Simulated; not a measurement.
# ZrTiB4: properties of a relaxed candidate

Aim: for this structure of ZrTiB4, compute bands, density of states and charges.

Computed with an electronic-structure code (DFT PBE, scalar-relativistic, plane waves, PAW, unless a step's input says otherwise).

1 further run of the same task is left out (it didn't finish).

### 1 The structure to begin with

Symmetry: P3m1, No. 156, trigonal system. Conventional cell: a = 3.140 Å, b = 3.140 Å, c = 7.623 Å, α = 90.00°, β = 90.00°, γ = 120.00°. Zr (site symmetry 3m) is surrounded by 6 B at 2.35 to 2.47 Å. Around Ti (site symmetry 3m) lie 6 B at 2.20 to 2.43 Å. Around B (site symmetry 3m) lie 1 B at 1.60 Å. B (site symmetry 3m) has 3 Ti at 2.20 Å and 3 Zr at 2.35 Å as nearest neighbours. Around B (site symmetry 3m) lie 6 B at 1.89 to 2.10 Å.

As a file:

```
Zr Ti B
1.0
     3.14048    0.00000    0.00000
    -1.57024    2.71974    0.00000
     0.00000    0.00000    7.62339
Zr Ti B
1 1 4
Direct
  0.33333 0.66667 0.45018
  0.66667 0.33333 0.09194
  0.00000 0.00000 0.67096
  0.00000 0.00000 0.25423
  0.66667 0.33333 0.74074
  0.00000 0.00000 0.88027
```

The cell was relaxed beforehand at this level, from a generated guess; it is a trial structure. At a tolerance of 0.05 Å it has space group P3m1 (No. 156); it has 10.85 Å³/atom, an uncorrected energy of -0.13 eV/atom over the elements.

### 2 Electronic structure at the relaxed geometry

File input.yaml:

```yaml
crystal:
  lattice:
    - [3.1404802541, 0.0, 0.0]
    - [-1.570240127, 2.7197356801, 0.0]
    - [0.0, 0.0, 7.6233930799]
  atoms:
    - { symbol: Zr, position: [0.3333333333, 0.6666666667, 0.4501794723] }
    - { symbol: Ti, position: [0.6666666667, 0.3333333333, 0.0919365691] }
    - { symbol: B, position: [0.0, 0.0, 0.6709623291] }
    - { symbol: B, position: [0.0, 0.0, 0.2542330533] }
    - { symbol: B, position: [0.6666666667, 0.3333333333, 0.7407382212] }
    - { symbol: B, position: [0.0, 0.0, 0.8802719549] }
basis:
  ecutwfc: 420
kpoints:
  mp_grid: { grid: [12, 12, 6] }
  band_path:
    path:
      - [[0.0, 0.0, 0.0], [0.5, 0.0, 0.0], [0.33333333, 0.33333333, 0.0], [0.0, 0.0, 0.0], [0.0, 0.0, 0.5], [0.5, 0.0, 0.5], [0.33333333, 0.33333333, 0.5], [0.0, 0.0, 0.5]]
      - [[0.5, 0.0, 0.5], [0.5, 0.0, 0.0]]
      - [[0.33333333, 0.33333333, 0.5], [0.33333333, 0.33333333, 0.0]]
    npoints: 14
hamiltonian:
  xc: pbe
scf:
  occupations: { method: gaussian, width: 0.1 }
  n_extra_bands: 15
output:
  forces: true
  stress: true
  eigenvalues: true
  populations: true
  dos: { projected: true, de: 0.02, nscf_kmesh: { grid: [15, 15, 8] } }
  bader: true
  write_density: true
  write_potential: true
  elf: true
  volumetric_format: npy
```

Launch:

```console
$ dft run input.yaml --threads 1 --pin off --max-ram 2560MiB --backend cpu --events-out ev --progress --plain --runs-dir out
```

What it wrote:

```text
Warning: RAYON_NUM_THREADS=1 ignored (pool sized by the plan → 1); use --threads N
scf.n_extra_bands = 15 over 18 filled bands (N_el = 36.0): the run solves 33 bands
Engine: dft, aarch64-unknown-linux-gnu
Pseudopotentials: kind: paw
Pseudopotential: Zr, paw, valence charge 12, recommended cutoff 420 eV (normal), Zr.paw
Pseudopotential: Ti, paw, valence charge 12, recommended cutoff 420 eV (normal), Ti.paw
Pseudopotential: B, paw, valence charge 3, recommended cutoff 420 eV (normal), B.paw
Functional definition: PBE
  parameter kappa = 0.804
  parameter beta = 0.06672455060314922
  exchange = pbe_x(kappa = kappa, mu = beta*pi^2/3)
  correlation = pbe_c(beta = beta)
Crystal: 6 atoms, lattice volume = 65.114 Å³
Basis set: ecut = 420 eV, 1261 PW (Γ), exchange–correlation on 48×48×108 points (8 copies of the dense FFT grid, shifted against one another)
Bands: 33, of which v1, the nominal top of the filled ones, is band 18 counted from 1 (17 counted from 0)
Symmetry: 6 space group operations
Space group: P3m1 (ITA 156), of the structure as read, at distance tolerance 4.0e-5 Å
k-points: 100 of 864 (time reversal used)
Non-local potential: Zr, projectors of the file, l = 0: 3, l = 1: 2, l = 2: 2, l = 3: 2
Non-local potential: Ti, projectors of the file, l = 0: 3, l = 1: 2, l = 2: 3, l = 3: 1
Non-local potential: B, projectors of the file, l = 0: 2, l = 1: 2, l = 2: 1
PAW form: soft (Blöchl's): semilocal exchange-correlation on the pseudo side does not see the compensation charge
PAW one-centre angular grid: Zr, 590 points (default); XC on 64 Gauss nodes
PAW one-centre angular grid: Ti, 590 points (default); XC on 64 Gauss nodes
PAW one-centre angular grid: B, 110 points (default); XC on 64 Gauss nodes
Initial density: superposition of atomic densities (neutral atoms: chi_scale 0, normalization atom), corrected by the library's trained network
Initial wavefunctions: pseudopotential atomic-orbital guess
Functional: x = pbe(κ = 0.804, μ = 0.2195149727645171), c = pbe(β = 0.06672455060314922)
SCF iter   1: F=—  HF=-7307.945318 eV  |F-HF|=—  |Δ(HF+E_count)|=         —  Δρ=8.10e-3  dr2=1.96e-1  ethr=1.77e-3  ⟨swp⟩=5.0  Hψ=13646  notcnv=0  defer=325
preconditioner: auto → Kerker (q_TF=auto, 2.472 Å⁻¹)  [metal: Δε(μ)=0.015 eV  Ē_g=9.548 eV  σ=0.100 eV  W_gap=0.09  n_scr=22 (ndim 8)  ℏωp=20.6 eV  f_vac=0.000  D(μ)=2.87/eV (n_scr^D=24)]
SCF iter   2: F=—  HF=-7307.930294 eV  |F-HF|=—  |Δ(HF+E_count)|=   1.50e-2  Δρ=4.92e-3  dr2=8.44e-2  ethr=5.46e-4  ⟨swp⟩=1.0  Hψ=4100  notcnv=0  defer=421
SCF iter   3: F=—  HF=-7307.920245 eV  |F-HF|=—  |Δ(HF+E_count)|=   1.00e-2  Δρ=9.11e-4  dr2=1.28e-3  ethr=2.34e-4  ⟨swp⟩=1.8  Hψ=2879  notcnv=0  defer=421
SCF iter   4: F=—  HF=-7307.920026 eV  |F-HF|=—  |Δ(HF+E_count)|=   2.19e-4  Δρ=2.26e-4  dr2=1.71e-4  ethr=3.55e-6  ⟨swp⟩=2.2  Hψ=3240  notcnv=0  defer=421
SCF iter   5: F=—  HF=-7307.920004 eV  |F-HF|=—  |Δ(HF+E_count)|=   2.22e-5  Δρ=7.22e-5  dr2=7.99e-6  ethr=4.75e-7  ⟨swp⟩=1.3  Hψ=2716  notcnv=0  defer=421
SCF iter   6: F=—  HF=-7307.919988 eV  |F-HF|=—  |Δ(HF+E_count)|=   1.61e-5  Δρ=2.18e-5  dr2=3.56e-7  ethr=2.22e-8  ⟨swp⟩=2.3  Hψ=3785  notcnv=0  defer=481
SCF iter   7: F=-7307.919988 eV  HF=-7307.919988 eV  |F-HF|=1.53e-8  |Δ(HF+E_count)|=   7.24e-8  Δρ=5.96e-6  dr2=4.25e-8  ethr=2.78e-10  ⟨swp⟩=12.6  Hψ=19649  notcnv=0
SCF 1 converged in 7 iterations: F = -7307.919988 eV  dr2 = 4.25e-8
NSCF: frozen V_eff on 129 k-points
NSCF: frozen V_eff on 192 k-points
SCF converged after 7 iterations
Free energy (F): -7307.919988 eV
Harris-Foulkes:  -7307.919988 eV  (|F-HF|=1.53e-8)
Internal energy: -7307.901528 eV  (E = F + TS)
E sigma→0 (E₀):  -7307.910758 eV
Entropy (-TS):   -0.018460 eV (-3.077 meV/atom)
Fermi energy:    12.457678 eV
--- Per-component energies (eV) ---
  E_band       = -192.677661
  E_kinetic    = 798.190925
  E_local      = -1714.864685  (includes V_loc(G=0)·N_el)
  E_nonlocal   = 133.573845
  E_hartree    = 659.218933
  E_xc         = -388.582994
  E_vxc        = -466.829052  (∫ρ·V_xc dr)
  E_paw        = -4315.448961  (= ΣΔE_a)
  E_vpaw       = -261.185531  (= ΣTr[D̂ρ^β])
  E_aug_tail   = 0.000127  (compensation charges beyond the density's cutoff)
  E_ewald      = -2479.988717
  E_smearing   = -0.018460  (= −TS)
  E_closure    = 0.000000  (closes the sum)
  Σ components = -7307.919988   (vs F -7307.919988, Δ=0.00e0)
--- Forces (eV/Å), atoms counted from 1 ---
  atom   1  Zr     0.00000000     0.00000000     0.00018832
  atom   2  Ti     0.00000000     0.00000000     0.00065187
  atom   3  B     -0.00000000    -0.00000000     0.00037072
  atom   4  B     -0.00000000    -0.00000000    -0.00043334
  atom   5  B      0.00000000     0.00000000    -0.00028558
  atom   6  B     -0.00000000    -0.00000000    -0.00049345
  max |Σ_I F_I| component: 1.45e-6 eV/Å
--- Stress (GPa, compression-positive) ---
        0.001380       0.000000       0.000000
        0.000000       0.001380      -0.000000
        0.000000      -0.000000       0.033254
  P = ⅓ Tr σ = 0.0120 GPa (0.120 kbar)
--- Band table (eV; the first three rows and the last of 100) ---
  k-point 0: bands = ["-43.6408", "-35.4794", "-19.9526", "-19.7823", "-19.7823", "-13.7180", "-13.1282", "-13.1282", "-0.6308", "4.7056", "4.9852", "9.5728", "10.1481", "11.1137", "11.1137", "12.3670", "12.3670", "13.3125", "13.4292", "13.4292", "14.9193", "14.9193", "15.5482", "15.5482", "17.1993", "17.9665", "18.3497", "18.3497", "18.4708", "19.7832", "19.7832", "20.3663", "20.3663"]
  k-point 1: bands = ["-43.6408", "-35.4794", "-19.9526", "-19.7823", "-19.7823", "-13.7181", "-13.1282", "-13.1282", "-0.6210", "4.2841", "5.5399", "8.9634", "10.7321", "11.1157", "11.1157", "12.3017", "12.3017", "13.1775", "13.5787", "13.5787", "14.9248", "14.9248", "15.4395", "15.4395", "17.1925", "17.9101", "18.2116", "18.2116", "18.5517", "19.8492", "19.8492", "20.5333", "20.5333"]
  k-point 2: bands = ["-43.6408", "-35.4794", "-19.9526", "-19.7823", "-19.7823", "-13.7183", "-13.1282", "-13.1282", "-0.6010", "3.9331", "6.2804", "8.1482", "11.1201", "11.1201", "11.4774", "12.1955", "12.1955", "12.8031", "13.9315", "13.9315", "14.7853", "14.7853", "15.3101", "15.3101", "17.1784", "17.8331", "17.9485", "17.9485", "18.6775", "20.0231", "20.0231", "20.8010", "20.8010"]
  k-point 99: bands = ["-43.6021", "-35.3332", "-19.9855", "-19.9643", "-19.8989", "-13.8478", "-13.7937", "-13.4885", "2.9208", "4.5555", "6.3857", "7.0950", "8.3715", "9.3948", "9.8654", "10.1420", "10.2728", "11.7094", "12.0854", "14.5546", "14.7490", "15.6962", "16.4617", "17.2736", "18.3224", "18.6387", "18.6681", "19.1652", "20.1929", "20.7243", "21.7960", "22.0435", "22.8602"]
--- Löwdin populations: 6 sites ---
  site symbol       q [e]
     0     Zr     11.3436
     1     Ti     11.1844
     2      B      3.3662
     3      B      3.6898
     4      B      3.0344
     5      B      3.2698
  spilling = 0.003104 (of n_electrons = 36.000000)
--- Bader charges: 6 sites ---
  site symbol  charge [e]  shift [e]
     0     Zr      1.4794     0.0010
     1     Ti      1.3495     0.0013
     2      B     -0.8558     0.0022
     3      B     -1.5521     0.0006
     4      B      0.0270     0.0024
     5      B     -0.4481     0.0011
  estimated error of the sums over rays = 8.1e-4 e
```

Wall time 1.7 min (1 thread of Arm Neoverse V2, shared host); peak memory 0.52 GiB.

Per atom:

```
atom  Löwdin electrons  Bader charge (e)  Bader volume (Å³)
 Zr1             11.34             +1.48               12.8
 Ti2             11.18             +1.35               10.1
  B3              3.37             -0.86                9.7
  B4              3.69             -1.55               13.1
  B5              3.03             +0.03                8.4
  B6              3.27             -0.45               11.0
```

bands.tsv at the labelled points (eV, zero at the Fermi level; the bands nearest the Fermi level):

```tsv
point	band 15	band 16	band 17	band 18	band 19	band 20	band 21	band 22
Γ	-1.34	-0.09	-0.09	0.85	0.97	0.97	2.46	2.46
M	-2.63	-2.40	-1.54	-0.11	-0.09	1.62	2.71	3.39
K	-2.42	-2.41	-1.78	-0.79	-0.49	2.24	2.67	3.40
Γ	-1.34	-0.09	-0.09	0.85	0.97	0.97	2.46	2.46
A	-0.45	-0.31	-0.31	-0.07	1.83	1.83	2.01	2.01
L	-2.86	-2.24	-0.71	-0.57	-0.01	2.29	2.81	3.57
H	-2.59	-2.32	-2.19	-0.75	-0.37	2.10	2.29	3.24
A	-0.45	-0.31	-0.31	-0.07	1.83	1.83	2.01	2.01
L	-2.86	-2.24	-0.71	-0.57	-0.01	2.29	2.81	3.57
M	-2.63	-2.40	-1.54	-0.11	-0.09	1.62	2.71	3.39
H	-2.59	-2.32	-2.19	-0.75	-0.37	2.10	2.29	3.24
K	-2.42	-2.41	-1.78	-0.79	-0.49	2.24	2.67	3.40
```

Counts of states by energy window (eV from the Fermi level), total and by projection:

```
from  to  total  Zr 4d  Ti 3d  B 2s  B 2p
  -8  -7   1.21   0.06   0.02  0.35  0.57
  -7  -6   1.36   0.12   0.06  0.43  0.52
  -6  -5   2.27   0.32   0.18  0.72  0.88
  -5  -4   1.39   0.17   0.09  0.26  0.79
  -4  -3   2.23   0.32   0.20  0.13  1.44
  -3  -2   3.47   0.63   0.50  0.19  1.99
  -2  -1   2.51   0.61   0.59  0.08  1.14
  -1   0   3.27   0.71   1.20  0.08  1.18
   0   1   1.84   0.46   0.71  0.03  0.58
   1   2   2.56   0.74   1.07  0.03  0.64
   2   3   2.19   0.63   0.95  0.05  0.49
   3   4   3.72   1.01   1.71  0.25  0.62
   4   5   3.15   0.70   0.99  0.43  0.85
   5   6   3.31   0.70   0.63  0.53  1.20
```

A further 18 or so states lie below the table's range.

Density in a lattice plane of the grid's cell (edges 3.14 and 7.62 Å, at 0.333 of the third edge), which holds Ti and B.

Values in e/Å³, 12 rows by 6 columns:
```
0.25 0.28 0.25 0.22 0.22 0.22
0.30 0.27 0.30 0.39 0.48 0.40
0.38 0.30 0.38 0.62 0.33 0.61
0.38 0.35 0.38 0.51 0.59 0.51
0.27 0.33 0.27 0.22 0.22 0.23
0.37 0.68 0.40 0.16 0.13 0.16
0.43 0.81 0.48 0.18 0.14 0.18
0.32 0.42 0.32 0.20 0.16 0.20
0.35 0.43 0.35 0.24 0.20 0.24
0.32 0.30 0.33 1.40 3.84 1.45
0.29 0.18 0.33 4.64 9.85 4.69
0.22 0.20 0.22 0.66 1.78 0.69
```
Columns run along the first of these edges and rows up along the second, over one cell in 6 and 12 even steps from the bottom left corner. Atoms in the plane (fractional): Ti at (0.67, 0.09), B at (0.67, 0.74).

ELF in the same plane.

Ten even steps from '0' (0.02) to '9' (0.73):
```
6897410013
7777655556
7556788888
7556884478
8667850038
8668972169
8768997789
5555667766
2222223332
2443112211
3554212211
2343223422
3333344544
7777654456
8999631125
6998323322
2673278784
1331382076
1231386585
2663136641
```
Columns run along the first of these edges and rows up along the second, over one cell in 10 and 20 even steps from the bottom left corner. Atoms in the plane (fractional): Ti at (0.67, 0.09), B at (0.67, 0.74).

Both are smooth fields of the valence electrons: close to the nuclei they are not physical.

Outside the cores ELF peaks at 0.87 beside B, off the lines to its neighbours, 0.7 Å from B; 0.85 on the B–B line, 0.9 Å from B; 0.75 in the shell around B, 0.8 Å from B.

### 3 A further run, with the input changed

File input.yaml:

```yaml
crystal:
  lattice:
    - [3.1404802541, 0.0, 0.0]
    - [-1.570240127, 2.7197356801, 0.0]
    - [0.0, 0.0, 7.6233930799]
  atoms:
    - { symbol: Zr, position: [0.3333333333, 0.6666666667, 0.4501794723] }
    - { symbol: Ti, position: [0.6666666667, 0.3333333333, 0.0919365691] }
    - { symbol: B, position: [0.0, 0.0, 0.6709623291] }
    - { symbol: B, position: [0.0, 0.0, 0.2542330533] }
    - { symbol: B, position: [0.6666666667, 0.3333333333, 0.7407382212] }
    - { symbol: B, position: [0.0, 0.0, 0.8802719549] }
basis:
  ecutwfc: 420
  ecutrho_ratio: 2
kpoints:
  mp_grid: { grid: [12, 12, 6] }
hamiltonian:
  xc: pbe
scf:
  occupations: { method: gaussian, width: 0.1 }
  max_iter: 50
output:
  forces: true
  eigenvalues: true
  stress: true
```

Launch:

```console
$ dft run input.yaml --threads 1 --pin off --max-ram 2560MiB --backend cpu --events-out ev --progress --plain --runs-dir out
```

What it wrote (excerpt; [...] marks lines left out):

```text
Warning: basis.ecutrho_ratio = 2 (ecutrho = 840 eV) is below the records' recommended 1680 eV
settings of this run that can trade accuracy for cost: basis.ecutrho_ratio < 4. Do not mix this run's numbers with those of runs without the same settings; the input reference describes each key
Warning: RAYON_NUM_THREADS=1 ignored (pool sized by the plan → 1); use --threads N
[...]
[... 5 set-up lines as earlier in the session ...]
[...]
Crystal: 6 atoms, lattice volume = 65.114 Å³
Basis set: ecut = 420 eV, 1261 PW (Γ), exchange–correlation on 36×36×96 points (8 copies of the dense FFT grid, shifted against one another)
[...]
SCF converged after 7 iterations
Free energy (F): -7307.920743 eV
[...]
E sigma→0 (E₀):  -7307.911513 eV
Entropy (-TS):   -0.018460 eV (-3.077 meV/atom)
Fermi energy:    12.457694 eV
[...]
--- Forces (eV/Å), atoms counted from 1 ---
  atom   1  Zr     0.00000000     0.00000000    -0.00020594
  atom   2  Ti     0.00000000     0.00000000     0.00080291
  atom   3  B     -0.00000000    -0.00000000     0.00041047
  atom   4  B     -0.00000000    -0.00000000    -0.00005420
  atom   5  B      0.00000000     0.00000000    -0.00008483
  atom   6  B     -0.00000000    -0.00000000    -0.00091431
[...]
--- Stress (GPa, compression-positive) ---
        0.009900       0.000000       0.000000
        0.000000       0.009900      -0.000000
        0.000000      -0.000000       0.040285
  P = ⅓ Tr σ = 0.0200 GPa (0.200 kbar)
--- Band table (eV; the first three rows and the last of 100) ---
[... band rows left out ...]
[...]
settings of this run that can trade accuracy for cost: basis.ecutrho_ratio < 4. Do not mix this run's numbers with those of runs without the same settings; the input reference describes each key
```

It took 12 s on 1 thread of Arm Neoverse V2, shared host; peak memory 0.38 GiB.

### 4 Can this result be trusted?

This run ends as converged, with warnings (cutoff below recommended). Its log warns: «basis.ecutrho_ratio = 2 (ecutrho = 840 eV) is below the records' recommended 1680 eV»

Look at the input: basis.ecutrho_ratio is 2. What could go wrong: density grid too coarse. Here it did no harm, as the sound run's energy shows (within 1 meV an atom).

To undo it: delete basis.ecutrho_ratio (the default then holds).

```
    run     ending  energy change  pressure (GPa)  gap (eV)  force (eV/Å)  cycles     time
 step 2  converged              0             0.0      0.00          0.00       7  1.7 min
altered  converged  -0.1 meV/atom             0.0      0.00          0.00       7     12 s
```

Changing the numerical grids leaves the energy as it was (-0.1 meV/atom).

### 5 What came out

```
                 quantity                                   value
                      gap                            none (metal)
states at the Fermi level                    3.64 per eV per cell
            Bader charges  Zr +1.48, Ti +1.35, B -1.55 to +0.03 e
```

In words: There is no gap at this level. Of the projected weight within 0.25 eV of the Fermi level, the largest part is Ti 3d (38 %) and B 2p (37 %). Bader charges reach 1.6 e, so charge transfer in this metal is strong.
